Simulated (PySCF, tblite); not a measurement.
# C5H9ClSeSi2: geometry, infrared bands and NMR shifts

Wanted: the infrared bands and NMR shifts of C5H9ClSeSi2 (`ClC1=C[SiH2]C2(CC2)[SiH2][Se]1`), by calculation.

Programs: tblite 0.8.0 and PySCF 2.14.0, with density-fitted response routines of our own. Each step states its level of theory. These are calculated values for one molecule in the gas phase, unless marked as measured. Atoms are numbered from 0 throughout.

**1. The molecule as given**

18 atoms, charge 0, multiplicity 1; geometry from: force field or distance geometry start.

Bonds of the start (Å): Cl0–C1 1.78, C1–C2 1.30, C2–Si3 1.80, Si3–C4 1.81, C4–C5 1.52, C5–C6 1.53, C4–Si7 1.85, Si7–Se8 2.28, Se8–C1 1.92, C6–C4 1.50, C2–H9 1.10, Si3–H10 1.49, Si3–H11 1.49, C5–H12 1.12, C5–H13 1.10, C6–H14 1.10, C6–H15 1.12, Si7–H16 1.47, Si7–H17 1.49.

**2. Geometry optimisation with GFN2-xTB**

The job: settings as JSON, then the geometry in Å.

```
{"job": {"kind": "relax", "xc": "GFN2-xTB", "basis": "xTB"}, "charge": 0, "multiplicity": 1}
Cl     4.408600     1.155000     0.057900
C      2.757500     0.523700     0.270600
C      2.297600    -0.313600    -0.613400
Si     0.655600    -1.042000    -0.558200
C     -0.750600    -0.053700     0.016300
C     -2.025700     0.041200    -0.806000
C     -1.967700    -0.820000     0.458900
Si    -0.350300     1.453700     1.011500
Se     1.743000     1.050900     1.814200
H      2.951500    -0.557300    -1.458300
H      0.736300    -2.313600     0.206200
H      0.333200    -1.459000    -1.949100
H     -2.539700     1.026300    -0.683900
H     -2.113600    -0.541900    -1.728700
H     -1.937500    -1.917900     0.345400
H     -2.487500    -0.460800     1.382200
H     -0.379500     2.612800     0.109000
H     -1.340200     1.622500     2.113900
```

Launch:

```sh
$ OMP_NUM_THREADS=1 python probes_run.py task.json out
```

One launch serves the whole session: the jobs run in the order shown.

The program printed:

```text
step      E/eV     max force
  0    -719.08913    3.155
  1    -719.35620    1.164
  2    -719.46724    0.720
  3    -719.51904    0.625
  4    -719.56676    0.439
  5    -719.60905    0.466
  6    -719.63432    0.322
  7    -719.64878    0.309
  8    -719.66048    0.268
  9    -719.67143    0.295
 10    -719.68086    0.292
 11    -719.68758    0.191
 12    -719.69120    0.141
 13    -719.69378    0.109
 14    -719.69648    0.163
 15    -719.69875    0.138
 16    -719.70031    0.084
 17    -719.70137    0.079
 18    -719.70224    0.080
 19    -719.70296    0.075
 20    -719.70343    0.049
 21    -719.70375    0.037
 22    -719.70407    0.044
 23    -719.70442    0.054
 24    -719.70474    0.042
 25    -719.70495    0.036
 26    -719.70510    0.034
 27    -719.70524    0.029
 28    -719.70542    0.038
 29    -719.70562    0.039
 30    -719.70585    0.040
 31    -719.70608    0.038
 32    -719.70632    0.038
 33    -719.70655    0.039
 34    -719.70674    0.033
 35    -719.70688    0.025
 36    -719.70700    0.023
 37    -719.70713    0.029
 38    -719.70727    0.033
 39    -719.70743    0.032
 40    -719.70758    0.030
 41    -719.70773    0.027
 42    -719.70788    0.030
 43    -719.70804    0.034
 44    -719.70824    0.035
 45    -719.70845    0.032
 46    -719.70866    0.035
 47    -719.70887    0.039
 48    -719.70910    0.039
 49    -719.70932    0.033
 50    -719.70948    0.026
 51    -719.70959    0.028
 52    -719.70970    0.030
 53    -719.70986    0.040
 54    -719.71009    0.045
 55    -719.71033    0.037
 56    -719.71050    0.024
 57    -719.71059    0.022
 58    -719.71067    0.027
 59    -719.71080    0.033
 60    -719.71096    0.036
 61    -719.71112    0.027
 62    -719.71124    0.029
 63    -719.71133    0.028
 64    -719.71141    0.022
 65    -719.71149    0.021
 66    -719.71156    0.019
 67    -719.71160    0.016
 68    -719.71164    0.018
 69    -719.71170    0.020
 70    -719.71178    0.031
 71    -719.71188    0.029
 72    -719.71195    0.017
 73    -719.71200    0.017
 74    -719.71204    0.018
 75    -719.71210    0.031
 76    -719.71220    0.037
 77    -719.71232    0.030
 78    -719.71243    0.022
 79    -719.71251    0.022
 80    -719.71258    0.022
 81    -719.71267    0.027
 82    -719.71277    0.031
 83    -719.71288    0.034
 84    -719.71298    0.027
 85    -719.71309    0.025
 86    -719.71319    0.026
 87    -719.71330    0.024
 88    -719.71339    0.025
 89    -719.71349    0.028
 90    -719.71363    0.028
 91    -719.71382    0.031
 92    -719.71401    0.039
 93    -719.71419    0.038
 94    -719.71438    0.040
 95    -719.71462    0.040
 96    -719.71492    0.054
 97    -719.71520    0.044
 98    -719.71541    0.033
 99    -719.71561    0.036
100    -719.71586    0.048
101    -719.71629    0.067
102    -719.71687    0.066
103    -719.71751    0.065
104    -719.71801    0.047
105    -719.71838    0.060
106    -719.71872    0.056
107    -719.71913    0.045
108    -719.71955    0.050
109    -719.71994    0.049
110    -719.72024    0.032
111    -719.72041    0.031
112    -719.72054    0.038
113    -719.72070    0.029
114    -719.72085    0.026
115    -719.72097    0.023
116    -719.72104    0.019
117    -719.72111    0.019
118    -719.72119    0.021
119    -719.72125    0.019
120    -719.72128    0.013
121    -719.72130    0.011
122    -719.72132    0.011
123    -719.72134    0.011
124    -719.72136    0.010
125    -719.72137    0.008
```

The steps of the relaxation: (not every step is listed)

```csv
step,energy from step 0 (eV),largest force (eV/Å)
0,0.0000,3.1551
1,-0.2671,1.1641
2,-0.3781,0.7195
3,-0.4299,0.6252
4,-0.4776,0.4388
5,-0.5199,0.4663
6,-0.5452,0.3225
7,-0.5597,0.3088
8,-0.5714,0.2678
19,-0.6138,0.0753
30,-0.6167,0.0400
41,-0.6186,0.0274
52,-0.6206,0.0301
63,-0.6222,0.0281
74,-0.6229,0.0185
85,-0.6240,0.0250
96,-0.6258,0.0542
107,-0.6300,0.0453
118,-0.6321,0.0208
120,-0.6322,0.0126
121,-0.6322,0.0114
122,-0.6322,0.0112
123,-0.6322,0.0110
124,-0.6322,0.0100
125,-0.6322,0.0081
```

Close pairs (by a distance rule), those that changed most:

```csv
bond,before (Å),after (Å),change (Å)
Si3–C4,1.812,1.899,+0.087
C2–Si3,1.797,1.876,+0.079
Cl0–C1,1.780,1.728,-0.053
C5–C6,1.531,1.484,-0.047
C6–H15,1.119,1.080,-0.039
C5–H12,1.118,1.080,-0.038
C4–Si7,1.850,1.887,+0.037
Si7–H17,1.491,1.463,-0.028
```

The final coordinates are the input of the step that follows.

**3. Harmonic vibrations with GFN2-xTB**

The job: settings as JSON, then the geometry in Å.

```
{"job": {"kind": "ir", "xc": "GFN2-xTB", "basis": "xTB"}, "charge": 0, "multiplicity": 1}
Cl     4.111019     1.509850    -0.238081
C      2.663469     0.629462     0.099785
C      2.176062    -0.272092    -0.743060
Si     0.656948    -1.316652    -0.396915
C     -0.748443    -0.135962     0.091075
C     -1.850974     0.117827    -0.911252
C     -2.123841    -0.734117     0.272731
Si    -0.273027     1.305304     1.211837
Se     1.936404     1.096073     1.807661
H      2.708773    -0.423050    -1.671499
H      0.898199    -2.248797     0.710578
H      0.305595    -2.037771    -1.623477
H     -2.296064     1.101377    -0.948073
H     -1.778702    -0.357132    -1.878680
H     -2.234794    -1.798216     0.123189
H     -2.758005    -0.341186     1.053603
H     -0.431173     2.596018     0.531182
H     -0.970205     1.315381     2.497741
```

The program printed:

```text
mode    cm-1     km/mol
  1      23.4      0.28
  2      42.8      0.85
  3     121.6      1.30
  4     164.9      0.42
  5     189.4      2.74
  6     205.6      0.44
  7     230.3      0.61
  8     242.6      1.45
  9     261.6      1.41
 10     350.2      9.30
 11     365.5     27.22
 12     404.5      4.49
 13     433.5      3.00
 14     466.2     38.10
 15     482.1      2.87
 16     507.3     93.27
 17     565.6      8.25
 18     571.7     10.67
 19     647.7     72.04
 20     712.3    482.65
 21     742.9     82.46
 22     755.6    215.42
 23     761.3    132.03
 24     775.3     11.07
 25     780.9    163.07
 26     818.4    168.61
 27     830.7     50.70
 28     929.1      2.17
 29     946.4      0.32
 30    1019.1     77.39
 31    1068.4      1.69
 32    1075.3      0.16
 33    1133.5     32.59
 34    1148.6      0.11
 35    1202.6     35.31
 36    1332.3     30.77
 37    1449.6      0.77
 38    1487.9      0.80
 39    1580.4    215.88
 40    2214.9    143.11
 41    2231.2    334.86
 42    2248.7    287.84
 43    2260.0    247.71
 44    3051.9     11.78
 45    3073.5      0.42
 46    3076.8     17.10
 47    3078.9     31.43
 48    3091.9     44.14
```

Which atoms move in the most intense modes:

```csv
cm⁻¹,km/mol,atoms
712,482.6,"H10 21 %, H16 20 %, H17 19 %, H11 19 %"
756,215.4,"H16 48 %, H17 47 %"
781,163.1,"H9 47 %, C2 11 %, H11 10 %"
818,168.6,"C2 39 %, Si3 24 %, H9 16 %"
1580,215.9,"C2 51 %, C1 48 %"
2231,334.9,H10 89 %
2249,287.8,H11 93 %
2260,247.7,H17 96 %
```

**4. NMR shieldings: PBE0/pcSseg-1**

Same as in step 3 but for these lines:

```diff
@@ -1,2 +1,2 @@
-{"job": {"kind": "ir", "xc": "GFN2-xTB", "basis": "xTB"}, "charge": 0, "multiplicity": 1}
+{"job": {"kind": "nmr", "xc": "PBE0", "basis": "pcSseg-1"}, "charge": 0, "multiplicity": 1}
 Cl     4.111019     1.509850    -0.238081
```

With the program's defaults for keys left out, this is: GIAO PBE0/pcSseg-1 NMR shielding, non-relativistic, gas phase.

The program printed:

```text
coarse grid: 74624 points
cycle   1  E = -3635.3691664281  dE =  2.557e-01  |g| = 7.969e-01  |ddm| = 4.365e+00
cycle   2  E = -3635.3129723277  dE =  5.619e-02  |g| = 7.700e-01  |ddm| = 9.595e-01
cycle   3  E = -3635.4120205757  dE = -9.905e-02  |g| = 2.914e-01  |ddm| = 8.582e-01
cycle   4  E = -3635.4337056773  dE = -2.169e-02  |g| = 7.109e-02  |ddm| = 3.454e-01
cycle   5  E = -3635.4348392826  dE = -1.134e-03  |g| = 1.929e-02  |ddm| = 8.329e-02
cycle   6  E = -3635.4349381394  dE = -9.886e-05  |g| = 3.955e-03  |ddm| = 2.597e-02
cycle   7  E = -3635.4349415105  dE = -3.371e-06  |g| = 1.904e-03  |ddm| = 7.035e-03
final grid: 153064 points
cycle   8  E = -3635.4349575822  dE =  1.012e-06  |g| = 2.762e-03  |ddm| = 6.452e-03
cycle   9  E = -3635.4349547762  dE =  2.806e-06  |g| = 4.254e-03  |ddm| = 8.575e-03
cycle  10  E = -3635.4349595784  dE = -4.802e-06  |g| = 2.571e-04  |ddm| = 5.261e-03
cycle  11  E = -3635.4349595984  dE = -2.000e-08  |g| = 3.438e-05  |ddm| = 3.423e-04
cycle  12  E = -3635.4349595986  dE = -2.001e-10  |g| = 9.651e-06  |ddm| = 3.278e-05
converged SCF energy = -3635.4349595986

GIAO shielding tensors (ppm)
atom      isotropic    diamagn.    paramagn.     s11        s22        s33       span
  0 Cl     532.068    1144.151    -612.084    312.150    355.863    928.190    616.040
  1 C       25.150     251.260    -226.110    -79.567     64.527     90.491    170.057
  2 C       50.750     257.855    -207.105    -53.274     59.079    146.444    199.719
  3 Si     388.292     880.779    -492.488    346.385    383.316    435.174     88.789
  4 C      197.445     257.999     -60.555    175.920    182.887    233.527     57.607
  5 C      171.794     249.558     -77.764    137.803    174.599    202.981     65.178
  6 C      175.433     252.208     -76.775    145.704    176.148    204.446     58.741
  7 Si     366.346     879.185    -512.840    330.043    346.270    422.723     92.680
  8 Se    1654.796    3000.956   -1346.161   1067.598   1541.456   2355.333   1287.734
  9 H       25.004      29.630      -4.627     22.402     23.983     28.626      6.224
 10 H       27.110      29.008      -1.897     23.519     24.947     32.865      9.346
 11 H       27.950      30.050      -2.100     23.770     26.188     33.893     10.123
 12 H       30.944      30.848       0.096     24.676     27.975     40.181     15.505
 13 H       30.741      31.006      -0.265     24.395     27.851     39.978     15.583
 14 H       30.952      31.009      -0.057     24.446     27.832     40.578     16.132
 15 H       30.777      31.033      -0.256     24.264     28.072     39.996     15.732
 16 H       26.622      28.738      -2.116     21.247     25.997     32.622     11.375
 17 H       27.023      28.729      -1.706     22.444     25.670     32.954     10.509
```

Wall time 4.3 min (1 thread of Intel Xeon at 2.50GHz, shared host); peak memory 1.1 GiB.

Shifts follow as δ = σ(reference) − σ, with reference shieldings (ppm) from runs at the same level and on the same kind of geometry: ¹H TMS 31.72, ¹³C TMS 186.9, ²⁹Si TMS 349.2, ⁷⁷Se Me2Se 1758, ³⁵Cl HCl 950. The references are single molecules in the gas phase. Atoms listed in one row are averaged.

```csv
atoms,environment,σ (ppm),δ (ppm)
C1,fully substituted alkene carbon,25.2,161.8
C2,alkene CH,50.7,136.2
"C5, C6",three-membered-ring carbon,173.6,13.3
C4,three-membered-ring carbon,197.4,-10.5
H9,hydrogen on an alkene CH,25.00,6.71
"H16, H17","hydrogen on a silicon bonded to C, Se, in a 6-membered ring",26.82,4.89
"H10, H11","hydrogen on a silicon bonded to 2 C, in a 6-membered ring",27.53,4.19
"H13, H14",hydrogen on a three-membered-ring carbon,30.85,0.87
"H12, H15",hydrogen on a three-membered-ring carbon,30.86,0.86
Cl0,chlorine bonded to C,532,418
Si7,"silicon bonded to C, Se, 2 H, in a 6-membered ring",366.3,-17.2
Si3,"silicon bonded to 2 C, 2 H, in a 6-membered ring",388.3,-39.1
Se8,"selenium bonded to C, Si, in a 6-membered ring",1655,104
```

Charges from the same density, by scheme (e):

```csv
atoms,Mulliken,IAO,Hirshfeld,ESP fit
Cl0,-0.04,-0.01,-0.03,-0.04
C1,-0.30,-0.13,-0.01,-0.02
C2,-0.26,-0.47,-0.17,-0.26
Si3,0.82,0.77,0.33,0.45
C4,-0.90,-0.54,-0.17,-0.23
"C5, C6",-0.15,-0.27,-0.08,-0.28
Si7,0.79,0.65,0.30,0.32
Se8,-0.21,-0.04,-0.02,-0.13
```

Mayer bond orders: Cl0–C1 1.05, C1–C2 1.78, C2–Si3 0.87, Si3–C4 0.81, C4–C5 0.94, C5–C6 0.96, C4–Si7 0.84, Si7–Se8 0.88, Se8–C1 1.04, C6–C4 0.94.

Ring of atoms C1, C2, Si3, C4, Si7, Se8: NICS(0) -2.5, NICS(1) -2.6, NICS(1)zz 2.9 ppm (means of both faces).

Ring of atoms C4, C5, C6: NICS(0) -45.9, NICS(1) -8.4, NICS(1)zz -22.9 ppm (means of both faces).

In rings of three or four atoms NICS is ruled by the nearby σ bonds, so it says little on aromaticity.

Orbitals, density, ELF and potential are computed afterwards from the orbital file.

Frontier orbitals at PBE0/pcSseg-1, with the share of their density that lies nearest to each atom:

```csv
orbital,energy (eV),lies on
HOMO,-6.76,Se8 62 %; C2 14 %
LUMO,-1.03,C1 31 %; C2 25 %; H9 7 %
```

ELF in a plane through or near 5 of the atoms.

Values, 10 rows by 14 columns:
```
0.00 0.00 0.00 0.00 0.00 0.00 0.00 0.00 0.00 0.00 0.00 0.00 0.00 0.00
0.00 0.00 0.00 0.00 0.05 0.07 0.00 0.02 0.02 0.00 0.00 0.00 0.00 0.00
0.00 0.00 0.00 0.01 0.77 0.72 0.15 0.31 0.45 0.04 0.00 0.00 0.00 0.00
0.00 0.09 0.69 0.23 0.51 0.69 0.60 0.66 0.27 0.00 0.02 0.00 0.00 0.00
0.00 0.32 0.91 0.70 0.62 0.51 0.27 0.83 0.59 0.35 0.75 0.02 0.00 0.00
0.00 0.26 0.81 0.35 0.82 0.62 0.30 0.83 0.54 0.40 0.38 0.01 0.00 0.00
0.00 0.00 0.06 0.03 0.72 0.71 0.13 0.34 0.05 0.35 0.18 0.00 0.00 0.00
0.00 0.00 0.00 0.02 0.33 0.05 0.95 1.00 0.19 0.00 0.00 0.00 0.00 0.00
0.00 0.00 0.00 0.00 0.00 0.00 0.86 0.99 0.21 0.00 0.00 0.00 0.00 0.00
0.00 0.00 0.00 0.00 0.00 0.00 0.00 0.00 0.00 0.00 0.00 0.00 0.00 0.00
```
The map spans 13.8 Å across and 10.5 Å up, centred on the molecule. Atoms in the plane (x, y in Å): C1 (-2.7, 0.3), C2 (-2.1, -0.9), C4 (0.8, 0.0), Si7 (0.1, 1.8), H11 (-0.1, -2.6).

On the surface of density 0.002 e/bohr³ the electrostatic potential runs from -0.74 V near Se8 to 1.23 V near H12.

**5. What came out**

```
                                                               quantity                             value
                              strongest single infrared mode (GFN2-xTB)              712 cm⁻¹, 483 km/mol
                                           zero-point energy (GFN2-xTB)                     73.1 kcal/mol
¹³C shifts against TMS (PBE0/pcSseg-1, means over atoms taken as alike)     161.8, 136.2, 13.3, -10.5 ppm
 ¹H shifts against TMS (PBE0/pcSseg-1, means over atoms taken as alike)  6.71, 4.89, 4.19, 0.87, 0.86 ppm
                                ³⁵Cl shifts against HCl (PBE0/pcSseg-1)                           418 ppm
                                ²⁹Si shifts against TMS (PBE0/pcSseg-1)                  -17.2, -39.1 ppm
                              ⁷⁷Se shifts against Me2Se (PBE0/pcSseg-1)                           104 ppm
                                  surface potential, least and greatest                -0.74 V and 1.23 V
```

What this shows: The optimisation took 125 steps and gained 0.632 eV; among the close pairs (by a distance rule), Si3–C4 changed most, from 1.812 to 1.899 Å. No mode is imaginary among the 48: a minimum at this level. The strongest single mode, at 712 cm⁻¹, has its largest shares on H10, H16, H17 and H11 (the list is cut at 4 atoms). Unscaled tight-binding wavenumbers are off by several per cent, some by more. Its intensities can rank the bands wrongly. The most deshielded hydrogen is H9 (hydrogen on an alkene CH), at 6.71 ppm: attached to an sp2 carbon and in the plane of the double bond. At PBE0/pcSseg-1: Shielding is most anisotropic at Se8 (span 1288 ppm, paramagnetic term -1346 ppm). At PBE0/pcSseg-1, counted by nearest atom on the grid, the HOMO lies on Se8 62 %; C2 14 %, the LUMO on C1 31 %; C2 25 %. Spin-orbit coupling is left out, which matters for shieldings and couplings at and beside the heavy atoms.
